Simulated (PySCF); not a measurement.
# GeH₇NSSi: core binding energies at several levels of theory, part 3 of 3

PySCF 2.14.0. Atoms count from 0. The steps go on from the part before.

## Step 10: X-ray photoelectron lines: SCAN, non-relativistic

The job: settings as JSON, then the geometry in Å.

```
{"job": {"kind": "xps", "x2c": false}, "charge": 0, "multiplicity": 1}
Si    -1.362546     0.755888     0.907123
N     -0.416783    -0.101770    -0.277024
Ge     0.940328    -1.277233     0.082229
S      2.631695    -0.317806     1.182841
H     -1.348224    -0.071225     2.149734
H     -0.844857     2.122623     1.235253
H     -2.767777     0.917180     0.420054
H     -0.415260     0.257142    -1.227595
H      1.413824    -1.825848    -1.274155
H      0.447210    -2.367315     1.042531
H      2.912547     0.556365     0.192911
```

Level: delta-SCF UKS SCAN, pcX-2 on the ionised atom, pcseg-1 elsewhere, non-relativistic.

What it wrote:

```text
ground state, core basis on atom 0 (Si), 154 functions
  cycle   1  E = -2823.35926955  |g| = 6.18e-01
  cycle   2  E = -2823.22617764  |g| = 9.05e-01
  cycle   3  E = -2823.42177308  |g| = 1.75e-01
  cycle   4  E = -2823.42746191  |g| = 8.65e-02
  cycle   5  E = -2823.42980166  |g| = 1.65e-02
  cycle   6  E = -2823.42989071  |g| = 2.53e-03
  cycle   7  E = -2823.42989244  |g| = 1.13e-03
  cycle   8  E = -2823.42989127  |g| = 2.89e-04
  E(ground) = -2823.56891862 Eh
hole in Si 1s of atom 0
  cycle   1  E = -2754.66297361  |g| = 4.32e+00
  cycle   2  E = -2753.32702296  |g| = 2.40e+00
  cycle   3  E = -2749.31901568  |g| = 2.34e+00
  cycle   4  E = -2755.54788482  |g| = 5.67e-01
  cycle   5  E = -2755.57709545  |g| = 5.18e-01
  cycle   6  E = -2755.70422784  |g| = 1.00e-01
  cycle   7  E = -2755.71067527  |g| = 2.69e-02
  cycle   8  E = -2755.71104702  |g| = 1.10e-02
  cycle   9  E = -2755.71110707  |g| = 5.48e-03
  cycle  10  E = -2755.71112743  |g| = 1.00e-03
  cycle  11  E = -2755.71112811  |g| = 2.60e-04
  E(ion) = -2755.85739242 Eh   <S^2> = 0.7523   hole on atom = 1.000   binding energy = 1842.524 eV
hole in Si 2p of atom 0
  cycle   1  E = -2819.15478621  |g| = 1.23e+00
  cycle   2  E = -2817.70982745  |g| = 1.52e+00
  cycle   3  E = -2819.08516042  |g| = 7.13e-01
  cycle   4  E = -2819.44708402  |g| = 2.16e-01
  cycle   5  E = -2819.45766073  |g| = 1.93e-01
  cycle   6  E = -2819.47572570  |g| = 2.95e-02
  cycle   7  E = -2819.47619871  |g| = 9.55e-03
  cycle   8  E = -2819.47625426  |g| = 2.86e-03
  cycle   9  E = -2819.47625733  |g| = 7.32e-04
  cycle  10  E = -2819.47625787  |g| = 3.05e-04
  E(ion) = -2819.62649353 Eh   <S^2> = 0.7517   hole on atom = 1.003   binding energy = 107.279 eV
  2p3/2 = 107.053 eV   2p1/2 = 107.670 eV
ground state, core basis on atom 1 (N), 143 functions
  cycle   1  E = -2823.40626858  |g| = 4.85e-02
  cycle   2  E = -2823.40631357  |g| = 1.58e-02
  cycle   3  E = -2823.40635281  |g| = 1.15e-02
  cycle   4  E = -2823.40639402  |g| = 4.35e-03
  cycle   5  E = -2823.40639669  |g| = 9.44e-04
  cycle   6  E = -2823.40639887  |g| = 2.22e-04
  E(ground) = -2823.58371633 Eh
hole in N 1s of atom 1
  cycle   1  E = -2807.83414971  |g| = 1.87e+00
  cycle   2  E = -2806.05631589  |g| = 2.49e+00
  cycle   3  E = -2808.32952495  |g| = 5.99e-01
  cycle   4  E = -2808.40734878  |g| = 4.60e-01
  cycle   5  E = -2808.55494267  |g| = 1.13e-01
  cycle   6  E = -2808.56144486  |g| = 2.76e-02
  cycle   7  E = -2808.56191152  |g| = 1.08e-02
  cycle   8  E = -2808.56198583  |g| = 2.01e-03
  cycle   9  E = -2808.56199271  |g| = 8.51e-04
  cycle  10  E = -2808.56198830  |g| = 2.82e-04
  E(ion) = -2808.73867082 Eh   <S^2> = 0.7668   hole on atom = 1.000   binding energy = 403.954 eV
ground state, core basis on atom 3 (S), 154 functions
  cycle   1  E = -2823.41733786  |g| = 5.06e-02
  cycle   2  E = -2823.41697473  |g| = 5.68e-02
  cycle   3  E = -2823.41772745  |g| = 8.26e-03
  cycle   4  E = -2823.41774191  |g| = 2.77e-03
  cycle   5  E = -2823.41774836  |g| = 9.69e-04
  cycle   6  E = -2823.41775131  |g| = 3.10e-04
  E(ground) = -2823.58401528 Eh
hole in S 1s of atom 3
  cycle   1  E = -2731.47840418  |g| = 5.03e+00
  cycle   2  E = -2730.09014545  |g| = 2.49e+00
  cycle   3  E = -2718.19259804  |g| = 2.82e+00
  cycle   4  E = -2732.59159280  |g| = 3.50e-01
  cycle   5  E = -2732.65371657  |g| = 2.37e-01
  cycle   6  E = -2732.68489892  |g| = 9.05e-02
  cycle   7  E = -2732.68854296  |g| = 2.52e-02
  cycle   8  E = -2732.68878853  |g| = 1.03e-02
  cycle   9  E = -2732.68884578  |g| = 2.31e-03
  cycle  10  E = -2732.68884624  |g| = 7.51e-04
  cycle  11  E = -2732.68884848  |g| = 1.26e-04
  E(ion) = -2732.84659664 Eh   <S^2> = 0.7515   hole on atom = 1.000   binding energy = 2469.091 eV
hole in S 2p of atom 3
  cycle   1  E = -2816.74367823  |g| = 1.52e+00
  cycle   2  E = -2815.10520696  |g| = 1.71e+00
  cycle   3  E = -2816.72034284  |g| = 8.51e-01
  cycle   4  E = -2817.15553929  |g| = 2.10e-01
  cycle   5  E = -2817.17973097  |g| = 1.27e-01
  cycle   6  E = -2817.18764068  |g| = 2.37e-02
  cycle   7  E = -2817.18792354  |g| = 6.79e-03
  cycle   8  E = -2817.18794731  |g| = 3.84e-03
  cycle   9  E = -2817.18795541  |g| = 6.92e-04
  cycle  10  E = -2817.18795496  |g| = 3.03e-04
  E(ion) = -2817.36178081 Eh   <S^2> = 0.7533   hole on atom = 1.001   binding energy = 169.316 eV
  2p3/2 = 169.071 eV   2p1/2 = 170.298 eV
```

Wall time 40 s (1 thread of Arm Neoverse N1, shared host); peak memory 0.58 GiB.

Binding energies by hole, beside the orbital energy of the ground state; the difference holds orbital relaxation and, for a density functional, its self-interaction error:

```
       hole  stands for                   environment  ΔSCF (eV; 2p as the shell's mean)  −ε (eV)   ⟨S²⟩
Si1s on Si0         Si0      silicon bonded to N, 3 H                            1842.52   1789.4  0.752
Si2p on Si0         Si0      silicon bonded to N, 3 H                             107.26     96.4  0.752
  N1s on N1          N1  nitrogen bonded to Ge, Si, H                             403.95    385.6  0.767
  S1s on S3          S3        sulfur bonded to Ge, H                            2469.09   2407.4  0.751
  S2p on S3          S3        sulfur bonded to Ge, H                             169.48    158.0  0.753
```

With the spin-orbit splitting: Si0 2p3/2 107.05, 2p1/2 107.67 eV; S3 2p3/2 169.07, 2p1/2 170.30 eV. The table gives each 2p level as the mean over the whole 2p shell (two parts 2p3/2, one part 2p1/2), which differs a little from the single hole in the log.

## Step 11: Summary of results

This closing draws on all 3 parts.

| quantity | value |
| --- | --- |
| point group | C1 |
| rotational constants (main isotopes) | 4.20, 1.49, 1.18 GHz |
| Si1s binding energies, SCAN/pcX-2 | Si0 1846.87 eV |
| Si2p binding energies, SCAN/pcX-2 | Si0 107.21 eV |
| N1s binding energies, SCAN/pcX-2 | N1 404.16 eV |
| S1s binding energies, SCAN/pcX-2 | S3 2476.80 eV |
| S2p binding energies, SCAN/pcX-2 | S3 169.44 eV |
| Si1s binding energies, B3LYP/pcX-2 | Si0 1845.54 eV |
| Si2p binding energies, B3LYP/pcX-2 | Si0 107.20 eV |
| N1s binding energies, B3LYP/pcX-2 | N1 404.00 eV |
| S1s binding energies, B3LYP/pcX-2 | S3 2474.70 eV |
| S2p binding energies, B3LYP/pcX-2 | S3 169.14 eV |
| Si1s binding energies, PBE0/pcX-2 | Si0 1844.67 eV |
| Si2p binding energies, PBE0/pcX-2 | Si0 106.84 eV |
| N1s binding energies, PBE0/pcX-2 | N1 403.59 eV |
| S1s binding energies, PBE0/pcX-2 | S3 2474.06 eV |
| S2p binding energies, PBE0/pcX-2 | S3 168.95 eV |
| Si1s binding energies, PBE/pcX-2 | Si0 1843.50 eV |
| Si2p binding energies, PBE/pcX-2 | Si0 106.50 eV |
| N1s binding energies, PBE/pcX-2 | N1 403.26 eV |
| S1s binding energies, PBE/pcX-2 | S3 2472.68 eV |
| S2p binding energies, PBE/pcX-2 | S3 168.53 eV |
| Si1s binding energies, HF/pcX-2 | Si0 1847.85 eV |
| Si2p binding energies, HF/pcX-2 | Si0 106.72 eV |
| N1s binding energies, HF/pcX-2 | N1 403.67 eV |
| S1s binding energies, HF/pcX-2 | S3 2477.81 eV |
| S2p binding energies, HF/pcX-2 | S3 168.93 eV |
| Si1s binding energies, SCAN/pcX-1 | Si0 1846.97 eV |
| Si2p binding energies, SCAN/pcX-1 | Si0 107.42 eV |
| N1s binding energies, SCAN/pcX-1 | N1 404.20 eV |
| S1s binding energies, SCAN/pcX-1 | S3 2476.82 eV |
| S2p binding energies, SCAN/pcX-1 | S3 169.55 eV |
| Si1s binding energies, SCAN/def2-TZVP | Si0 1850.73 eV |
| Si2p binding energies, SCAN/def2-TZVP | Si0 107.48 eV |
| N1s binding energies, SCAN/def2-TZVP | N1 404.78 eV |
| S1s binding energies, SCAN/def2-TZVP | S3 2480.96 eV |
| S2p binding energies, SCAN/def2-TZVP | S3 169.90 eV |
| Si1s binding energies, SCAN/pcX-2, non-relativistic | Si0 1842.52 eV |
| Si2p binding energies, SCAN/pcX-2, non-relativistic | Si0 107.26 eV |
| N1s binding energies, SCAN/pcX-2, non-relativistic | N1 403.95 eV |
| S1s binding energies, SCAN/pcX-2, non-relativistic | S3 2469.09 eV |
| S2p binding energies, SCAN/pcX-2, non-relativistic | S3 169.48 eV |

What this shows: Single values in the summary come from the first sound run of each kind (SCAN/pcX-2), which need not be the best level. The start of the PBE0/def2-SVP relaxation was shaken at random by about 0.01 Å, so part of the energy gained, and of the first lengths quoted, undoes that. Relaxing lowered the energy by 0.153 eV in 12 steps; the close pair that moved most is Ge2–H8, from 1.492 to 1.538 Å.
